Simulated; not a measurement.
# BO: one candidate structure, part 2 of 2

Where does BO go from the start given, NaTl (B32) type (Fd-3m, No. 227)?

DFT PBE, scalar-relativistic, plane waves, PAW. The steps go on from the part before.

## 4. A further run, with the input changed

Input file input.yaml:

```yaml
crystal:
  lattice:
    - [0.0, 2.4662076248, 2.4662076248]
    - [2.4662076248, 0.0, 2.4662076248]
    - [2.4662076248, 2.4662076248, 0.0]
  atoms:
    - { symbol: B, position: [0.5, 0.5, 0.5] }
    - { symbol: B, position: [0.75, 0.75, 0.75] }
    - { symbol: O, position: [0.0, 0.0, 0.0] }
    - { symbol: O, position: [0.25, 0.25, 0.25] }
basis:
  ecutwfc: 420
kpoints:
  mp_grid: { grid: [16, 16, 16] }
hamiltonian:
  xc: pbe
  hubbard: { sites: [{ species: O, l: p, u_eff: -5.0 }] }
scf:
  occupations: { method: gaussian, width: 0.1 }
  max_iter: 50
output:
  forces: true
  eigenvalues: true
  stress: true
```

Run with:

```sh
$ dft run input.yaml --threads 1 --pin off --max-ram 2560MiB --backend cpu --events-out ev --progress --plain --runs-dir out
```

Output:

```text
Warning: RAYON_NUM_THREADS=1 ignored (pool sized by the plan → 1); use --threads N
B: projections on atomic orbitals take those of the free atom [He] 2s2 2p1, of charge +0.00 (hamiltonian.pseudopotentials.projection_atoms); the dataset's partial waves leave at most 3.0e-9 of an orbital's norm unspanned inside its sphere
O: projections on atomic orbitals take those of the free atom [He] 2s2 2p4, of charge +0.00 (hamiltonian.pseudopotentials.projection_atoms); the dataset's partial waves leave at most 1.9e-8 of an orbital's norm unspanned inside its sphere
Engine: dft, x86_64-unknown-linux-gnu
Pseudopotentials: kind: paw
Pseudopotential: B, paw, valence charge 3, recommended cutoff 420 eV (normal), B.paw
Pseudopotential: O, paw, valence charge 6, recommended cutoff 420 eV (normal), O.paw
Functional definition: PBE
  parameter kappa = 0.804
  parameter beta = 0.06672455060314922
  exchange = pbe_x(kappa = kappa, mu = beta*pi^2/3)
  correlation = pbe_c(beta = beta)
Crystal: 4 atoms, lattice volume = 30.000 Å³
Basis set: ecut = 420 eV, 561 PW (Γ), exchange–correlation on 48×48×48 points (8 copies of the dense FFT grid, shifted against one another)
Bands: 13, of which v1, the nominal top of the filled ones, is band 9 counted from 1 (8 counted from 0)
Symmetry: 48 space group operations
Space group: Fd-3m (ITA 227), of the structure as read, at distance tolerance 3.1e-5 Å
k-points: 145 of 4096
Non-local potential: B, projectors of the file, l = 0: 2, l = 1: 2, l = 2: 1
Non-local potential: O, projectors of the file, l = 0: 2, l = 1: 2, l = 2: 1
PAW form: soft (Blöchl's): semilocal exchange-correlation on the pseudo side does not see the compensation charge
PAW one-centre angular grid: B, 110 points (default); XC on 64 Gauss nodes
PAW one-centre angular grid: O, 110 points (default); XC on 64 Gauss nodes
Initial density: superposition of atomic densities (chi_scale 0.1, normalization cell, long waves of neutral atoms under a Hubbard term (reshape's long-wave potential 0.02 eV rms, cloud 1.50 Å wide))
Initial wavefunctions: pseudopotential atomic-orbital guess
Functional: x = pbe(κ = 0.804, μ = 0.2195149727645171), c = pbe(β = 0.06672455060314922)
SCF iter   1: F=—  HF=-1440.842475 eV  |F-HF|=—  |Δ(HF+E_count)|=         —  Δρ=9.80e-2  dr2=3.63e0  ethr=3.10e-3  ⟨swp⟩=5.0  Hψ=9698  notcnv=0
preconditioner: auto → none  [metal: Δε(μ)=0.010 eV  Ē_g=10.104 eV  σ=0.100 eV  W_gap=0.06  n_scr=8 (ndim 8)  ℏωp=28.8 eV  f_vac=0.000  D(μ)=2.40/eV (n_scr^D=26)  sad-step TF]
SCF iter   2: F=—  HF=-1440.523235 eV  |F-HF|=—  |Δ(HF+E_count)|=   3.19e-1  Δρ=6.87e-2  dr2=1.17e0  ethr=3.10e-3  ⟨swp⟩=2.1  Hψ=4817  notcnv=0  defer=6
SCF iter   3: F=—  HF=-1440.299319 eV  |F-HF|=—  |Δ(HF+E_count)|=   2.24e-1  Δρ=1.19e-2  dr2=2.05e-2  ethr=3.10e-3  ⟨swp⟩=2.3  Hψ=3444  notcnv=0  defer=6
SCF iter   4: F=—  HF=-1440.282032 eV  |F-HF|=—  |Δ(HF+E_count)|=   1.73e-2  Δρ=1.12e-3  dr2=6.21e-4  ethr=1.14e-4  ⟨swp⟩=1.6  Hψ=3045  notcnv=0
SCF iter   5: F=—  HF=-1440.281943 eV  |F-HF|=—  |Δ(HF+E_count)|=   8.83e-5  Δρ=1.87e-4  dr2=5.04e-6  ethr=3.45e-6  ⟨swp⟩=1.6  Hψ=2478  notcnv=0
SCF iter   6: F=—  HF=-1440.281943 eV  |F-HF|=—  |Δ(HF+E_count)|=   5.72e-8  Δρ=2.17e-5  dr2=4.10e-8  ethr=5.56e-10  ⟨swp⟩=3.0  Hψ=7811  notcnv=0
SCF iter   7: F=-1440.281943 eV  HF=-1440.281943 eV  |F-HF|=1.48e-11  |Δ(HF+E_count)|=   3.38e-8  Δρ=1.83e-6  dr2=3.05e-10  ethr=2.28e-10  ⟨swp⟩=1.4  Hψ=5922  notcnv=0
SCF 1 converged in 7 iterations: F = -1440.281943 eV  dr2 = 3.05e-10
SCF converged after 7 iterations
Free energy (F): -1440.281943 eV
Harris-Foulkes:  -1440.281943 eV  (|F-HF|=1.48e-11)
Internal energy: -1440.269862 eV  (E = F + TS)
E sigma→0 (E₀):  -1440.275903 eV
Entropy (-TS):   -0.012081 eV (-3.020 meV/atom)
Fermi energy:    9.137342 eV
--- Per-component energies (eV) ---
  E_band       = 23.591351
  E_kinetic    = 419.891193
  E_local      = -594.033976  (includes V_loc(G=0)·N_el)
  E_nonlocal   = 123.639236
  E_hartree    = 196.174842
  E_xc         = -204.673344
  E_vxc        = -255.439309  (∫ρ·V_xc dr)
  E_hubbard    = -6.263941  (on-site DFT+U / exact-exchange correction)
  E_vhub       = 8.561635  (the Hubbard potential's part of the band-sum identity)
  E_paw        = -468.520035  (= ΣΔE_a)
  E_vpaw       = -71.381761  (= ΣTr[D̂ρ^β])
  E_aug_tail   = 0.004357  (compensation charges beyond the density's cutoff)
  E_ewald      = -906.488193
  E_smearing   = -0.012081  (= −TS)
  E_closure    = -0.000000  (closes the sum)
  Σ components = -1440.281943   (vs F -1440.281943, Δ=0.00e0)
--- Forces (eV/Å), atoms counted from 1 ---
  atom   1  B     -0.00000000     0.00000000     0.00000000
  atom   2  B     -0.00000000     0.00000000     0.00000000
  atom   3  O     -0.00000000     0.00000000    -0.00000000
  atom   4  O     -0.00000000     0.00000000     0.00000000
  max |Σ_I F_I| component: 1.02e-16 eV/Å
--- Stress (GPa, compression-positive) ---
       -0.136921       0.000000      -0.000000
       -0.000000      -0.136921       0.000000
        0.000000      -0.000000      -0.136921
  P = ⅓ Tr σ = -0.1369 GPa (-1.369 kbar)
--- Band table (eV; the first three rows and the last of 145) ---
  k-point 0: bands = ["-13.0095", "-7.5821", "2.3986", "4.9115", "4.9115", "4.9115", "5.7715", "5.7715", "5.7715", "9.5397", "9.5397", "9.5397", "14.3387"]
  k-point 1: bands = ["-12.9697", "-7.6240", "2.2523", "4.6166", "4.7822", "4.7822", "5.8899", "5.8899", "6.1940", "9.5327", "9.5327", "9.5706", "14.4896"]
  k-point 2: bands = ["-12.8531", "-7.7473", "1.7979", "4.4134", "4.5333", "4.5333", "6.0927", "6.0927", "6.7672", "9.5452", "9.5452", "9.6956", "14.8651"]
  k-point 144: bands = ["-10.2751", "-10.2751", "-0.2534", "-0.2534", "4.2660", "4.2660", "7.0454", "7.0454", "9.5845", "9.5845", "11.1348", "11.1348", "16.8332"]
Occupation matrices written to <dir>
```

Wall time 9.2 s (1 thread of Intel Xeon Platinum 8259CL at 2.50GHz (Skylake/Cascade Lake), shared host); peak memory 0.4 GiB.

## 5. Can this result be trusted?

This run ends as converged. That alone doesn't make the input a sound one.

The suspect setting: hamiltonian.hubbard.sites is [{species: O, l: p, u_eff: -5.0}]. The Hubbard parameter is far from any physical value.

The way back: delete hamiltonian.hubbard.sites.

| run | ending | energy change | pressure (GPa) | gap (eV) | force (eV/Å) | cycles | time |
| --- | --- | --- | --- | --- | --- | --- | --- |
| step 3 | converged | 0 | 0.0 | 0.00 | 0.00 | - | 22 s |
| altered | converged | -1.55 eV/atom (U changed: no physical gain or loss) | -0.1 | 0.00 | 0.00 | 7 | 9.2 s |

Changing the Hubbard U moves the energy by -1.55 eV/atom. The U term adds an energy of its own, so the shift says nothing about which run is better.

## 6. Results

This closing draws on all 2 parts. Changes of volume or cell count from the first structure of part 1.

Formation energies count from the elements, computed with the same settings in runs not shown here.

| quantity | value |
| --- | --- |
| cell (conventional) | a = 4.932 Å, b = 4.932 Å, c = 4.932 Å, α = 90.00°, β = 90.00°, γ = 90.00° |
| space group | Fd-3m (No. 227) |
| volume | 7.50 Å³/atom |
| gap on the mesh | none (metal) |
| formation energy from the elements | +1.920 eV/atom |

In words: The space group stayed Fd-3m, and from the first guess the volume went from 7.54 to 7.50 Å³/atom. The formation energy of +1.92 eV/atom is positive, so the elements lie lower than this structure; another structure of the compound can lie lower. The final runs have no spin polarisation, so no magnetic state was tried and one may lie lower.
